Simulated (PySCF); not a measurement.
# C4H7BSe: NMR shieldings, spin-spin couplings, relativistic core levels, part 2 of 2

PySCF 2.14.0. Atoms count from 0. Earlier steps stand in the parts before.

### 6 NMR shieldings: PBE0/pcJ-1 Se:dyall-v2z, spin-free

The job: settings as JSON, then the geometry in Å.

```
{"job": {"kind": "hnmr", "xc": "PBE0", "basis": {"default": "pcJ-1", "Se": "dyall-v2z"}, "rel": "sf"}, "charge": 0, "multiplicity": 1}
B      1.214814     0.048678     0.890670
C      0.636863    -0.106963    -0.558974
C     -0.163041     1.082142    -0.081257
C     -1.357183     0.774853     0.483676
Se    -1.880258    -1.013264     0.312890
C     -0.305148    -1.265806    -0.855105
H      0.757106    -0.599896     1.800027
H      2.122619     0.823750     1.085908
H      1.312490     0.131641    -1.390826
H      0.208626     2.107146    -0.133664
H     -2.020755     1.489409     0.975923
H      0.135799    -2.244651    -0.623423
H     -0.665728    -1.269598    -1.895148
```

Method: PBE0/pcJ-1 Se:dyall-v2z GIAO NMR shielding, spin-free X2C, Gaussian nuclei, gas phase.

The program printed:

```text
spin-free SCF
coarse grid: 50536 points
cycle   1  E = -2610.8948305736  dE =  6.296e-01  |g| = 3.586e-01  |ddm| = 3.134e+00
cycle   2  E = -2610.8770730638  dE =  1.776e-02  |g| = 4.068e-01  |ddm| = 6.895e-01
cycle   3  E = -2610.9172838079  dE = -4.021e-02  |g| = 1.332e-01  |ddm| = 5.060e-01
cycle   4  E = -2610.9216437046  dE = -4.360e-03  |g| = 4.744e-02  |ddm| = 1.626e-01
cycle   5  E = -2610.9222060704  dE = -5.624e-04  |g| = 9.226e-03  |ddm| = 4.638e-02
cycle   6  E = -2610.9222253668  dE = -1.930e-05  |g| = 3.962e-03  |ddm| = 1.406e-02
cycle   7  E = -2610.9222291325  dE = -3.766e-06  |g| = 9.210e-04  |ddm| = 4.181e-03
final grid: 106720 points
cycle   8  E = -2610.9224096407  dE =  5.335e-08  |g| = 1.365e-03  |ddm| = 2.544e-03
cycle   9  E = -2610.9224090260  dE =  6.147e-07  |g| = 1.974e-03  |ddm| = 2.595e-03
cycle  10  E = -2610.9224099399  dE = -9.139e-07  |g| = 3.111e-04  |ddm| = 1.831e-03
cycle  11  E = -2610.9224099598  dE = -1.988e-08  |g| = 1.462e-04  |ddm| = 3.254e-04
cycle  12  E = -2610.9224099640  dE = -4.231e-09  |g| = 2.940e-05  |ddm| = 1.282e-04
converged SCF energy = -2610.9224099640
check of the scalar solution
cycle   1  E = -2610.9224099640  dE = -2.611e+03  |FDS-SDF| = 2.940e-05
cycle   2  E = -2610.9224099638  dE =  2.078e-10  |FDS-SDF| = 4.183e-05
converged, E = -2610.9224099638

Field gradients (au) and densities at the nuclei (bohr^-3)
atom        Vxx        Vyy        Vzz        centre      nuclear mean
  0 B     -0.2130    -0.2544     0.4674         70.899         70.898
  1 C      0.0416     0.2132    -0.2548        125.708        125.705
  2 C     -0.0795    -0.1460     0.2255        125.853        125.851
  3 C      0.0200     0.2862    -0.3061        125.984        125.981
  4 Se     0.9642     4.6873    -5.6514      36601.041      36552.792
  5 C     -0.1135    -0.1785     0.2920        125.806        125.804
  6 H     -0.0916    -0.1092     0.2008          0.454          0.454
  7 H     -0.0903    -0.1092     0.1994          0.455          0.455
  8 H     -0.1317    -0.1589     0.2905          0.471          0.471
  9 H     -0.1381    -0.1624     0.3005          0.467          0.467
 10 H     -0.1406    -0.1566     0.2972          0.465          0.465
 11 H     -0.1375    -0.1463     0.2838          0.473          0.473
 12 H     -0.1346    -0.1441     0.2787          0.476          0.476
without picture change
  4 Se                          -5.8314                     58352.827

Core orbital energies (eV)
atom   shell        mean    spread
  4 Se 1s       -12551.436   0.000
  4 Se 2s        -1627.604   0.000
  4 Se 3s         -222.176   0.000
  4 Se 4s          -20.908   0.000
  4 Se 2p        -1430.355   0.094
  4 Se 3p         -159.886   0.335
  4 Se 3d          -56.974   0.338

Shielding tensors (ppm)
atom      isotropic    diamagn.    paramagn.     s11        s22        s33       span
  0 B        67.66      192.31     -124.65      14.16      56.04     132.78     118.63
  1 C       136.06      246.56     -110.49     103.34     130.25     174.60      71.26
  2 C        80.03      255.79     -175.75      -7.83     112.88     135.05     142.87
  3 C         2.15      255.00     -252.85    -110.38      -9.86     126.69     237.07
  4 Se     1370.36     3012.17    -1641.80     737.51    1150.48    2223.10    1485.59
  5 C       142.32      245.13     -102.81      97.38     162.27     167.30      69.92
  6 H        27.47       28.77       -1.30      24.62      25.60      32.18       7.56
  7 H        27.06       29.50       -2.44      24.97      26.23      29.98       5.01
  8 H        27.80       29.86       -2.05      22.70      26.31      34.40      11.70
  9 H        26.90       30.54       -3.64      22.62      24.76      33.32      10.70
 10 H        23.38       29.13       -5.75      22.49      23.28      24.37       1.88
 11 H        27.89       28.86       -0.97      23.05      25.80      34.81      11.76
 12 H        27.75       29.03       -1.28      21.21      26.27      35.75      14.54
```

Wall time 57 s (1 thread of Arm Neoverse V2, shared host); peak memory 1.4 GiB.

### 7 NMR shieldings: PBE0/pcJ-1 Se:dyall-v2z, non-relativistic

The job, as its differences from that of step 6:

```diff
@@ -1,2 +1,2 @@
-{"job": {"kind": "hnmr", "xc": "PBE0", "basis": {"default": "pcJ-1", "Se": "dyall-v2z"}, "rel": "sf"}, "charge": 0, "multiplicity": 1}
+{"job": {"kind": "hnmr", "xc": "PBE0", "basis": {"default": "pcJ-1", "Se": "dyall-v2z"}, "rel": "nr"}, "charge": 0, "multiplicity": 1}
 B      1.214814     0.048678     0.890670
```

With the program's defaults for keys left out, this is: PBE0/pcJ-1 Se:dyall-v2z GIAO NMR shielding, non-relativistic, Gaussian nuclei, gas phase.

The program printed:

```text
non-relativistic SCF
coarse grid: 50536 points
cycle   1  E = -2582.4441295383  dE = -1.745e+01  |g| = 2.058e+00  |ddm| = 3.192e+00
cycle   2  E = -2582.4125947959  dE =  3.153e-02  |g| = 1.033e+00  |ddm| = 8.065e-01
cycle   3  E = -2582.4317786337  dE = -1.918e-02  |g| = 6.359e-01  |ddm| = 9.936e-01
cycle   4  E = -2582.4907898023  dE = -5.901e-02  |g| = 1.776e-01  |ddm| = 6.729e-01
cycle   5  E = -2582.4995476745  dE = -8.758e-03  |g| = 2.664e-02  |ddm| = 1.842e-01
cycle   6  E = -2582.4996468280  dE = -9.915e-05  |g| = 1.252e-02  |ddm| = 3.167e-02
cycle   7  E = -2582.4996907915  dE = -4.396e-05  |g| = 2.608e-03  |ddm| = 1.469e-02
cycle   8  E = -2582.4996924489  dE = -1.657e-06  |g| = 5.880e-04  |ddm| = 2.981e-03
final grid: 106720 points
cycle   9  E = -2582.4997411045  dE =  5.598e-10  |g| = 7.581e-04  |ddm| = 2.366e-03
cycle  10  E = -2582.4997409155  dE =  1.891e-07  |g| = 1.145e-03  |ddm| = 1.965e-03
cycle  11  E = -2582.4997412599  dE = -3.444e-07  |g| = 1.688e-04  |ddm| = 1.162e-03
cycle  12  E = -2582.4997412666  dE = -6.699e-09  |g| = 3.145e-05  |ddm| = 1.423e-04
converged SCF energy = -2582.4997412666
check of the scalar solution
cycle   1  E = -2582.4997412665  dE = -2.582e+03  |FDS-SDF| = 3.145e-05
cycle   2  E = -2582.4997412664  dE =  1.264e-10  |FDS-SDF| = 4.121e-05
converged, E = -2582.4997412664

Field gradients (au) and densities at the nuclei (bohr^-3)
atom        Vxx        Vyy        Vzz        centre      nuclear mean
  0 B     -0.2131    -0.2547     0.4678         70.679         70.678
  1 C      0.0416     0.2132    -0.2548        125.135        125.133
  2 C     -0.0800    -0.1465     0.2264        125.281        125.278
  3 C      0.0186     0.2862    -0.3048        125.408        125.405
  4 Se     0.8219     4.4905    -5.3124      26786.680      26766.305
  5 C     -0.1132    -0.1779     0.2911        125.231        125.229
  6 H     -0.0915    -0.1092     0.2008          0.454          0.454
  7 H     -0.0903    -0.1092     0.1995          0.455          0.455
  8 H     -0.1317    -0.1589     0.2907          0.471          0.471
  9 H     -0.1382    -0.1625     0.3006          0.467          0.467
 10 H     -0.1406    -0.1567     0.2973          0.465          0.465
 11 H     -0.1375    -0.1464     0.2838          0.473          0.473
 12 H     -0.1346    -0.1442     0.2787          0.476          0.476

Core orbital energies (eV)
atom   shell        mean    spread
  4 Se 1s       -12360.012   0.000
  4 Se 2s        -1583.410   0.000
  4 Se 3s         -214.875   0.000
  4 Se 4s          -20.527   0.000
  4 Se 2p        -1420.353   0.094
  4 Se 3p         -158.341   0.334
  4 Se 3d          -58.347   0.330

Shielding tensors (ppm)
atom      isotropic    diamagn.    paramagn.     s11        s22        s33       span
  0 B        67.44      192.27     -124.84      13.69      55.79     132.82     119.13
  1 C       136.23      246.49     -110.26     103.76     130.22     174.70      70.93
  2 C        79.67      255.70     -176.03      -8.32     112.04     135.29     143.61
  3 C         3.85      254.87     -251.02    -108.39      -8.33     128.28     236.66
  4 Se     1402.78     2999.52    -1596.75     791.51    1196.47    2220.36    1428.84
  5 C       143.81      245.01     -101.20      99.22     163.16     169.06      69.84
  6 H        27.46       28.75       -1.28      24.60      25.58      32.21       7.61
  7 H        27.05       29.48       -2.43      24.96      26.22      29.98       5.02
  8 H        27.81       29.84       -2.03      22.69      26.31      34.43      11.74
  9 H        26.90       30.53       -3.62      22.63      24.77      33.31      10.69
 10 H        23.46       29.14       -5.68      22.50      23.32      24.56       2.06
 11 H        27.92       28.84       -0.92      23.03      25.81      34.91      11.89
 12 H        27.78       29.02       -1.24      21.18      26.28      35.87      14.69
```

It took 52 s on 1 thread of Arm Neoverse V2, shared host; peak memory 1.4 GiB.

### 8 Spin-spin couplings: PBE0/pcJ-1 Se:dyall-v2z, non-relativistic

The job, as its differences from that of step 7:

```diff
@@ -1,2 +1,2 @@
-{"job": {"kind": "hnmr", "xc": "PBE0", "basis": {"default": "pcJ-1", "Se": "dyall-v2z"}, "rel": "nr"}, "charge": 0, "multiplicity": 1}
+{"job": {"kind": "hj", "xc": "PBE0", "basis": {"default": "pcJ-1", "Se": "dyall-v2z"}, "rel": "nr", "atoms": [4]}, "charge": 0, "multiplicity": 1}
 B      1.214814     0.048678     0.890670
```

Method: PBE0/pcJ-1 Se:dyall-v2z indirect spin-spin coupling, non-relativistic, Gaussian nuclei, gas phase.

The program printed:

```text
non-relativistic SCF
coarse grid: 50536 points
cycle   1  E = -2582.4441295383  dE = -1.745e+01  |g| = 2.058e+00  |ddm| = 3.192e+00
cycle   2  E = -2582.4125947959  dE =  3.153e-02  |g| = 1.033e+00  |ddm| = 8.065e-01
cycle   3  E = -2582.4317786337  dE = -1.918e-02  |g| = 6.359e-01  |ddm| = 9.936e-01
cycle   4  E = -2582.4907898023  dE = -5.901e-02  |g| = 1.776e-01  |ddm| = 6.729e-01
cycle   5  E = -2582.4995476745  dE = -8.758e-03  |g| = 2.664e-02  |ddm| = 1.842e-01
cycle   6  E = -2582.4996468280  dE = -9.915e-05  |g| = 1.252e-02  |ddm| = 3.167e-02
cycle   7  E = -2582.4996907915  dE = -4.396e-05  |g| = 2.608e-03  |ddm| = 1.469e-02
cycle   8  E = -2582.4996924489  dE = -1.657e-06  |g| = 5.880e-04  |ddm| = 2.981e-03
final grid: 106720 points
cycle   9  E = -2582.4997411045  dE =  5.598e-10  |g| = 7.581e-04  |ddm| = 2.366e-03
cycle  10  E = -2582.4997409155  dE =  1.891e-07  |g| = 1.145e-03  |ddm| = 1.965e-03
cycle  11  E = -2582.4997412599  dE = -3.444e-07  |g| = 1.688e-04  |ddm| = 1.162e-03
cycle  12  E = -2582.4997412666  dE = -6.699e-09  |g| = 3.145e-05  |ddm| = 1.423e-04
converged SCF energy = -2582.4997412666
two-component SCF
cycle   1  E = -2582.4997412666  dE = -2.582e+03  |FDS-SDF| = 3.145e-05
cycle   2  E = -2582.4997412664  dE =  1.905e-10  |FDS-SDF| = 4.121e-05
converged, E = -2582.4997412664

Indirect spin-spin couplings
  i        j     bonds      J/Hz   K/1e19 T2/J   anisotropy/Hz
  4  77Se   0  11B    3       -0.69       -0.93        -3.6
  4  77Se   1  13C    2       -6.26      -10.82        16.9
  4  77Se   2  13C    2        1.72        2.98       -40.7
  4  77Se   3  13C    1     -135.14     -233.50       189.2
  4  77Se   5  13C    1      -49.68      -85.84        99.5
  4  77Se   6   1H    4        1.89        0.82        -6.0
  4  77Se   7   1H    4       -0.09       -0.04        -2.7
  4  77Se   8   1H    3        1.69        0.74        24.9
  4  77Se   9   1H    3        6.32        2.75        33.0
  4  77Se  10   1H    2       45.34       19.70       -15.3
  4  77Se  11   1H    2       27.43       11.92       -23.0
  4  77Se  12   1H    2        8.44        3.67       -17.2
```

Wall time 1.8 min (1 thread of Arm Neoverse V2, shared host); peak memory 1.2 GiB.

### 9 Shieldings side by side

| run | Se4 | C3 | C5 | C2 | B0 | C1 | H10 | time |
| --- | --- | --- | --- | --- | --- | --- | --- | --- |
| step 3, PBE0/pcJ-1 Se:dyall-v2z, spin–orbit | 1644.2 | 12.0 | 149.6 | 78.9 | 68.5 | 136.6 | 22.9 | 3.1 min |
| step 6, PBE0/pcJ-1 Se:dyall-v2z, spin-free | 1370.4 | 2.2 | 142.3 | 80.0 | 67.7 | 136.1 | 23.4 | 57 s |
| step 7, PBE0/pcJ-1 Se:dyall-v2z, non-relativistic | 1402.8 | 3.9 | 143.8 | 79.7 | 67.4 | 136.2 | 23.5 | 52 s |

### 10 Results

This closing draws on all 2 parts.

| quantity | value |
| --- | --- |
| point group | C1 |
| rotational constants (main isotopes) | 4.90, 2.00, 1.71 GHz |
| energy from spin-orbit coupling (step 3, PBE0/pcJ-1 Se:dyall-v2z, spin–orbit) | -0.0644 Eh |
| shieldings (step 3, PBE0/pcJ-1 Se:dyall-v2z, spin–orbit) | B0 68.5, C1 136.6, C2 78.9, C3 12.0, Se4 1644.2, C5 149.6 ppm |
| surface potential, least and greatest | -0.81 V and 1.26 V |
| energy from spin-orbit coupling (step 4, PBE0/pcJ-1 Se:dyall-v2z, spin–orbit) | -0.0644 Eh |
| largest reduced coupling (step 4, PBE0/pcJ-1 Se:dyall-v2z, spin–orbit) | Se4–C3: J = -156.7 Hz, K = -271·10¹⁹ T²/J |
| Se4 3d5/2 binding energy (step 5, PBE0/pcJ-1 Se:dyall-v2z, spin–orbit) | 61.4 eV, 3d3/2 62.3 eV |
| energy from spin-orbit coupling (step 5, PBE0/pcJ-1 Se:dyall-v2z, spin–orbit) | -0.0644 Eh |
| shieldings (step 6, PBE0/pcJ-1 Se:dyall-v2z, spin-free) | B0 67.7, C1 136.1, C2 80.0, C3 2.2, Se4 1370.4, C5 142.3 ppm |
| shieldings (step 7, PBE0/pcJ-1 Se:dyall-v2z, non-relativistic) | B0 67.4, C1 136.2, C2 79.7, C3 3.9, Se4 1402.8, C5 143.8 ppm |
| largest reduced coupling (step 8, PBE0/pcJ-1 Se:dyall-v2z, non-relativistic) | Se4–C3: J = -135.1 Hz, K = -234·10¹⁹ T²/J |

What this shows: The optimisation took 19 steps and gained 0.474 eV; among the close pairs (by a distance rule), C2–C3 changed most, from 1.272 to 1.356 Å. No frequency check was run at this level, so the end point may be a saddle. In step 3, Se4 has the widest tensor, 1486 ppm. At PBE0/dyall-v2z+pcJ-1, counted by nearest atom on the grid, the HOMO lies on Se4 53 %; C2 13 %, the LUMO on C3 31 %; B0 23 %. Se4 moves most between the runs, by 274 ppm; the labels say what changes from run to run.
